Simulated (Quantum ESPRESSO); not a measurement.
# Sr6Ga (Pm-3m) in Quantum ESPRESSO: reference runs

How does Sr6Ga come out in PBE? The cell is run as given.

Program: Quantum ESPRESSO 7.5. These are calculated values, not measurements. Logs are shortened: lines on timing, memory, paths and dates and some standing lists are left out, and cuts for length are marked.

**1. The crystal as given**

The structure is cubic, space group Pm-3m (No. 221). Conventional cell: a = 5.809 Å, b = 5.809 Å, c = 5.809 Å, α = 90.00°, β = 90.00°, γ = 90.00°. Around Sr (site symmetry 4mm) lie 5 Sr at 2.31 to 2.47 Å. Ga (site symmetry m-3m) has 24 Sr at 4.27 Å as nearest neighbours.

The cell was built by a generator and needn't be a form met in nature.

**2. Single point, PBE**

Contents of pw.in:

```
&CONTROL
  calculation = 'scf'
  prefix = 'pwscf'
  outdir = './tmp'
  pseudo_dir = './pseudo'
  tprnfor = .true.
  tstress = .true.
  disk_io = 'nowf'
/
&SYSTEM
  ibrav = 0
  nat = 7
  ntyp = 2
  ecutwfc = 70
  ecutrho = 560
  nbnd = 48
  occupations = 'smearing'
  smearing = 'fd'
  degauss = 0.00367493
/
&ELECTRONS
  conv_thr = 1.4d-09
  electron_maxstep = 120
  mixing_beta = 0.5
/
ATOMIC_SPECIES
Sr    87.6200 Sr_pbe_v1.uspp.F.UPF
Ga    69.7230 Ga.pbe-dn-kjpaw_psl.1.0.0.UPF
CELL_PARAMETERS angstrom
   5.8090689700    0.0000000000    0.0000000000
   0.0000000000    5.8090689700    0.0000000000
   0.0000000000    0.0000000000    5.8090689700
ATOMIC_POSITIONS crystal
Sr     0.8011341100    0.5000000000    0.5000000000
Sr     0.1988658900    0.5000000000    0.5000000000
Sr     0.5000000000    0.5000000000    0.8011341100
Sr     0.5000000000    0.5000000000    0.1988658900
Sr     0.5000000000    0.1988658900    0.5000000000
Sr     0.5000000000    0.8011341100    0.5000000000
Ga     0.0000000000    0.0000000000    0.0000000000
K_POINTS automatic
5 5 5 0 0 0
```

Potentials or basis: SSSP 1.3 efficiency PBE.

On the command line:

```bash
$ OMP_NUM_THREADS=1 pw.x -in pw.in > pw.out
```

pw.out:

```text
This program is part of the open-source Quantum ESPRESSO suite
     for quantum simulation of materials; please cite
         "P. Giannozzi et al., J. Phys.:Condens. Matter 21 395502 (2009);
         "P. Giannozzi et al., J. Phys.:Condens. Matter 29 465901 (2017);
         "P. Giannozzi et al., J. Chem. Phys. 152 154105 (2020);
     in publications or presentations arising from this work. More details at

     file Ga.pbe-dn-kjpaw_psl.1.0.0.UPF: wavefunction(s)  4S renormalized
     Message from routine setup:
     using ibrav=0 with symmetry is DISCOURAGED, use correct ibrav instead

     G-vector sticks info
     --------------------
     sticks:   dense  smooth     PW     G-vecs:    dense   smooth      PW
     Sum        5385    2701    749               296459   104943   15155

     Using Slab Decomposition

     bravais-lattice index     =            0
     lattice parameter (alat)  =      10.9775  a.u.
     unit-cell volume          =    1322.8671 (a.u.)^3
     number of atoms/cell      =            7
     number of atomic types    =            2
     number of electrons       =        73.00
     number of Kohn-Sham states=           48
     kinetic-energy cutoff     =      70.0000  Ry
     charge density cutoff     =     560.0000  Ry
     scf convergence threshold =      1.4E-09
     mixing beta               =       0.5000
     number of iterations used =            8  plain     mixing
     Exchange-correlation= SLA  PW   PBX  PBC
                           (   1   4   3   4   0   0   0)

     celldm(1)=  10.977549  celldm(2)=   0.000000  celldm(3)=   0.000000
     celldm(4)=   0.000000  celldm(5)=   0.000000  celldm(6)=   0.000000

     crystal axes: (cart. coord. in units of alat)
               a(1) = (   1.000000   0.000000   0.000000 )
               a(2) = (   0.000000   1.000000   0.000000 )
               a(3) = (   0.000000   0.000000   1.000000 )

     reciprocal axes: (cart. coord. in units 2 pi/alat)
               b(1) = (  1.000000  0.000000  0.000000 )
               b(2) = (  0.000000  1.000000  0.000000 )
               b(3) = (  0.000000  0.000000  1.000000 )

     PseudoPot. # 1 for Sr read from file:
     Sr_pbe_v1.uspp.F.UPF
     Pseudo is Ultrasoft + core correction, Zval = 10.0
     Generated by new atomic code, or converted to UPF format
     Using radial grid of  883 points,  6 beta functions with:
                l(1) =   0
                l(2) =   0
                l(3) =   1
                l(4) =   1
                l(5) =   2
                l(6) =   2
     Q(r) pseudized with  6 coefficients,  rinner =    1.400   1.400   1.400
                                                       1.400   1.400

     PseudoPot. # 2 for Ga read from file:
     Ga.pbe-dn-kjpaw_psl.1.0.0.UPF
     Pseudo is Projector augmented-wave + core cor, Zval = 13.0
     Generated using "atomic" code by A. Dal Corso  v.5.1
     Shape of augmentation charge: PSQ
     Using radial grid of 1205 points,  6 beta functions with:
                l(1) =   0
                l(2) =   0
                l(3) =   1
                l(4) =   1
                l(5) =   2
                l(6) =   2
     Q(r) pseudized with 0 coefficients

     atomic species   valence    mass     pseudopotential
     Sr               10.00    87.62000     Sr( 1.00)
     Ga               13.00    69.72300     Ga( 1.00)

     48 Sym. Ops., with inversion, found

   Cartesian axes

     site n.     atom                  positions (alat units)
         1        Sr     tau(   1) = (   0.8011341   0.5000000   0.5000000  )
         2        Sr     tau(   2) = (   0.1988659   0.5000000   0.5000000  )
         3        Sr     tau(   3) = (   0.5000000   0.5000000   0.8011341  )
         4        Sr     tau(   4) = (   0.5000000   0.5000000   0.1988659  )
         5        Sr     tau(   5) = (   0.5000000   0.1988659   0.5000000  )
         6        Sr     tau(   6) = (   0.5000000   0.8011341   0.5000000  )
         7        Ga     tau(   7) = (   0.0000000   0.0000000   0.0000000  )

     number of k points=    10  Fermi-Dirac smearing, width (Ry)=  0.0037
                       cart. coord. in units 2pi/alat
        k(    1) = (   0.0000000   0.0000000   0.0000000), wk =   0.0160000
        k(    2) = (   0.0000000   0.0000000   0.2000000), wk =   0.0960000
        k(    3) = (   0.0000000   0.0000000   0.4000000), wk =   0.0960000
        k(    4) = (   0.0000000   0.2000000   0.2000000), wk =   0.1920000
        k(    5) = (   0.0000000   0.2000000   0.4000000), wk =   0.3840000
        k(    6) = (   0.0000000   0.4000000   0.4000000), wk =   0.1920000
        k(    7) = (   0.2000000   0.2000000   0.2000000), wk =   0.1280000
        k(    8) = (   0.2000000   0.2000000   0.4000000), wk =   0.3840000
        k(    9) = (   0.2000000   0.4000000   0.4000000), wk =   0.3840000
        k(   10) = (   0.4000000   0.4000000   0.4000000), wk =   0.1280000

     Dense  grid:   296459 G-vectors     FFT dimensions: (  90,  90,  90)

     Smooth grid:   104943 G-vectors     FFT dimensions: (  60,  60,  60)

     Initial potential from superposition of free atoms

     starting charge      72.7951, renormalised to      73.0000

     negative rho (up, down):  3.662E-01 0.000E+00
     Starting wfcs are   87 randomized atomic wfcs

     Self-consistent Calculation

     iteration #  1     ecut=    70.00 Ry     beta= 0.50
     Davidson diagonalization with overlap
     ethr =  1.00E-02,  avg # of iterations =  3.0

     negative rho (up, down):  3.581E-01 0.000E+00

     total energy              =    -695.33557070 Ry
     estimated scf accuracy    <       2.81416395 Ry

     iteration #  2     ecut=    70.00 Ry     beta= 0.50
     Davidson diagonalization with overlap
     ethr =  3.86E-03,  avg # of iterations =  3.8

     negative rho (up, down):  3.580E-01 0.000E+00

     total energy              =    -695.90680197 Ry
     estimated scf accuracy    <       4.02894857 Ry

     iteration #  3     ecut=    70.00 Ry     beta= 0.50
     Davidson diagonalization with overlap
     ethr =  3.86E-03,  avg # of iterations =  2.0

     negative rho (up, down):  3.568E-01 0.000E+00

     total energy              =    -696.54753561 Ry
     estimated scf accuracy    <       0.04364507 Ry

     iteration #  4     ecut=    70.00 Ry     beta= 0.50
     Davidson diagonalization with overlap
     ethr =  5.98E-05,  avg # of iterations =  5.2
[... 91 lines left out ...]
     negative rho (up, down):  3.581E-01 0.000E+00

     total energy              =    -696.56340978 Ry
     estimated scf accuracy    <          5.5E-09 Ry

     iteration # 15     ecut=    70.00 Ry     beta= 0.50
     Davidson diagonalization with overlap
     ethr =  7.48E-12,  avg # of iterations =  5.2

     negative rho (up, down):  3.581E-01 0.000E+00

     total energy              =    -696.56340978 Ry
     estimated scf accuracy    <       0.00000002 Ry

     iteration # 16     ecut=    70.00 Ry     beta= 0.50
     Davidson diagonalization with overlap
     ethr =  7.48E-12,  avg # of iterations =  4.1

     negative rho (up, down):  3.581E-01 0.000E+00

     End of self-consistent calculation

          k = 0.0000 0.0000 0.0000 ( 13133 PWs)   bands (ev):

   -28.5487 -26.4255 -26.4255 -26.0509 -26.0509 -26.0509 -14.1981 -10.2626
   -10.2626 -10.2626 -10.2193 -10.2193 -10.2193  -9.4389  -9.4389  -8.5929
    -8.5929  -8.5929  -6.0152  -6.0152  -6.0152  -5.8187  -5.8187  -5.8187
    -4.7116  -4.7116  -4.7116  -4.7088  -4.7088   4.3684   6.4816   9.0145
     9.1702   9.1702   9.8841   9.8841   9.8841  10.0203  11.0495  11.0495
    11.0495  11.6329  11.6329  11.6329  11.7524  11.7524  11.7524  14.0791

          k = 0.0000 0.0000 0.2000 ( 13105 PWs)   bands (ev):

   -28.4933 -26.7545 -26.4255 -26.0508 -26.0508 -25.7675 -14.0142 -11.0873
   -10.4423 -10.4423 -10.2624 -10.0969 -10.0969  -9.4389  -8.7572  -8.5943
    -8.4437  -8.4437  -6.2335  -6.2335  -6.0152  -5.8134  -5.6915  -5.6915
    -4.7116  -4.7114  -4.7114  -4.7088  -4.7087   4.5004   6.6449   8.7296
     8.8063   9.4568   9.7445   9.8743   9.8743  10.4353  10.4353  10.5778
    11.4562  11.4562  11.4620  11.6328  11.6752  12.3440  12.3440  13.3075

          k = 0.0000 0.0000 0.4000 ( 13090 PWs)   bands (ev):

   -28.3844 -27.0901 -26.4255 -26.0506 -26.0506 -25.5247 -13.5482 -12.1023
   -10.5839 -10.5839 -10.2621 -10.0395 -10.0395  -9.4388  -8.5968  -8.2157
    -8.1796  -8.1796  -6.5055  -6.5055  -6.0152  -5.8015  -5.5981  -5.5981
    -4.7117  -4.7112  -4.7112  -4.7087  -4.7085   4.7692   6.7117   8.5570
     8.6669   9.8178   9.8178   9.9677   9.9677   9.9927  10.2810  10.3979
    11.1519  11.1519  11.1949  11.4924  11.7746  12.0688  13.0033  13.0033

          k = 0.0000 0.2000 0.2000 ( 13091 PWs)   bands (ev):

   -28.4353 -26.8088 -26.6695 -26.0506 -25.9732 -25.5931 -13.8373 -11.2595
   -10.8052 -10.4683 -10.4643 -10.4015  -9.9785  -8.9284  -8.6199  -8.4524
    -8.3963  -8.3068  -6.3542  -6.2787  -6.1579  -6.1294  -5.5967  -5.3519
    -4.7115  -4.7115  -4.7114  -4.7087  -4.7086   4.6093   6.8015   8.5202
     8.8820   8.9436   9.7737   9.8300   9.9955  10.2835  10.6302  10.7164
    11.1023  11.1037  11.5466  11.8005  12.1407  12.3801  12.8644  13.2509
[... 30 lines left out ...]
   -28.2511 -27.0907 -26.8086 -26.4211 -25.5929 -25.3311 -13.2282 -12.0777
   -11.1902 -10.6849 -10.6805 -10.5545  -9.9624  -8.4883  -8.3460  -8.0356
    -8.0341  -7.9899  -6.6636  -6.6280  -6.6041  -6.3400  -5.2406  -4.9915
    -4.7116  -4.7115  -4.7113  -4.7086  -4.7084   4.8454   7.1540   8.0529
     8.8176   8.8206   9.2365   9.7317   9.9474   9.9676  10.7043  10.8628
    11.4514  11.4989  11.8776  12.0407  12.0807  12.4121  12.7957  13.0400

          k = 0.2000 0.4000 0.4000 ( 13076 PWs)   bands (ev):

   -28.1062 -27.1033 -27.0648 -26.5498 -25.4728 -25.1732 -12.8052 -12.1250
   -11.8339 -10.8278 -10.6933 -10.6794  -9.9728  -8.2258  -8.2223  -7.8082
    -7.7501  -7.7267  -7.0386  -6.9326  -6.6374  -6.6102  -5.1066  -4.7118
    -4.7117  -4.7114  -4.7085  -4.7083  -4.6972   4.8868   7.6331   7.9407
     8.4074   8.5116   8.8467   9.6961   9.8050  10.4649  10.9517  11.0810
    11.5565  11.6107  11.9827  12.1308  12.2604  12.5599  12.8678  13.1081

          k = 0.4000 0.4000 0.4000 ( 13049 PWs)   bands (ev):

   -27.9259 -27.1032 -27.1032 -26.9622 -25.1731 -25.1731 -12.5135 -12.0932
   -12.0932 -10.8320 -10.8287 -10.8287 -10.2319  -7.8870  -7.8165  -7.8165
    -7.6188  -7.6188  -7.2777  -6.9359  -6.9308  -6.9308  -4.7121  -4.7121
    -4.7116  -4.7083  -4.7083  -4.6888  -4.6888   4.8594   7.7743   8.0194
     8.0194   8.5857   8.6938  10.0675  10.0675  10.2246  10.8770  10.8770
    11.7209  11.7209  11.7387  12.2691  12.6009  12.6009  12.6554  12.9610

     the Fermi energy is     9.9665 ev

!    total energy              =    -696.56340979 Ry
     estimated scf accuracy    <          8.8E-11 Ry
     smearing contrib. (-TS)   =      -0.00681354 Ry
     internal energy E=F+TS    =    -696.55659625 Ry

     The total energy is F=E-TS. E is the sum of the following terms:
     one-electron contribution =    -301.17512276 Ry
     hartree contribution      =     183.51241496 Ry
     xc contribution           =    -150.18574379 Ry
     ewald contribution        =    -317.76845521 Ry
     one-center paw contrib.   =    -110.93968944 Ry

     convergence has been achieved in  16 iterations

     negative rho (up, down):  3.581E-01 0.000E+00

     Forces acting on atoms (cartesian axes, Ry/au):

     atom    1 type  1   force =     0.09536799    0.00000000    0.00000000
     atom    2 type  1   force =    -0.09536799    0.00000000    0.00000000
     atom    3 type  1   force =     0.00000000    0.00000000    0.09536799
     atom    4 type  1   force =     0.00000000    0.00000000   -0.09536799
     atom    5 type  1   force =     0.00000000   -0.09536799    0.00000000
     atom    6 type  1   force =     0.00000000    0.09536799    0.00000000
     atom    7 type  2   force =     0.00000000    0.00000000    0.00000000

     Total force =     0.233603     Total SCF correction =     0.000009

     Computing stress (Cartesian axis) and pressure

     negative rho (up, down):  3.581E-01 0.000E+00
          total   stress  (Ry/bohr**3)                   (kbar)     P=      358.53
   0.00243723   0.00000000   0.00000000          358.53        0.00        0.00
   0.00000000   0.00243723   0.00000000            0.00      358.53        0.00
   0.00000000   0.00000000   0.00243723            0.00        0.00      358.53

=------------------------------------------------------------------------------=
   JOB DONE.
=------------------------------------------------------------------------------=
```

Wall time 4.5 min (1 thread of Intel Xeon 6975P-C (Granite Rapids), shared host); peak memory 1.2 GiB.

Results:

```
Free energy            : -9477.2280 eV
Pressure               : 35.9 GPa
Largest force          : 2.452 eV/Å
Band gap on the k mesh : none (metal or under the smearing width)
```

Forces in eV/Å, atoms in the order of the input:
```
Sr   2.452  0.000  0.000
Sr  -2.452  0.000  0.000
Sr   0.000  0.000  2.452
Sr   0.000  0.000 -2.452
Sr   0.000 -2.452  0.000
Sr   0.000  2.452  0.000
Ga   0.000  0.000  0.000
```

Levels at points of the mesh, in eV from the Fermi level:
| k point | band 33 | band 34 | band 35 | band 36 | band 37 | band 38 | band 39 | band 40 |
| --- | --- | --- | --- | --- | --- | --- | --- | --- |
| (0.00, 0.00, 0.00) | -0.80 | -0.80 | -0.08 | -0.08 | -0.08 | 0.05 | 1.08 | 1.08 |

Caveat: the pressure on the cell as given is tens of GPa; forces of over 1 eV/Å show positions far from the minimum, so gaps and moduli don't describe the material at rest.
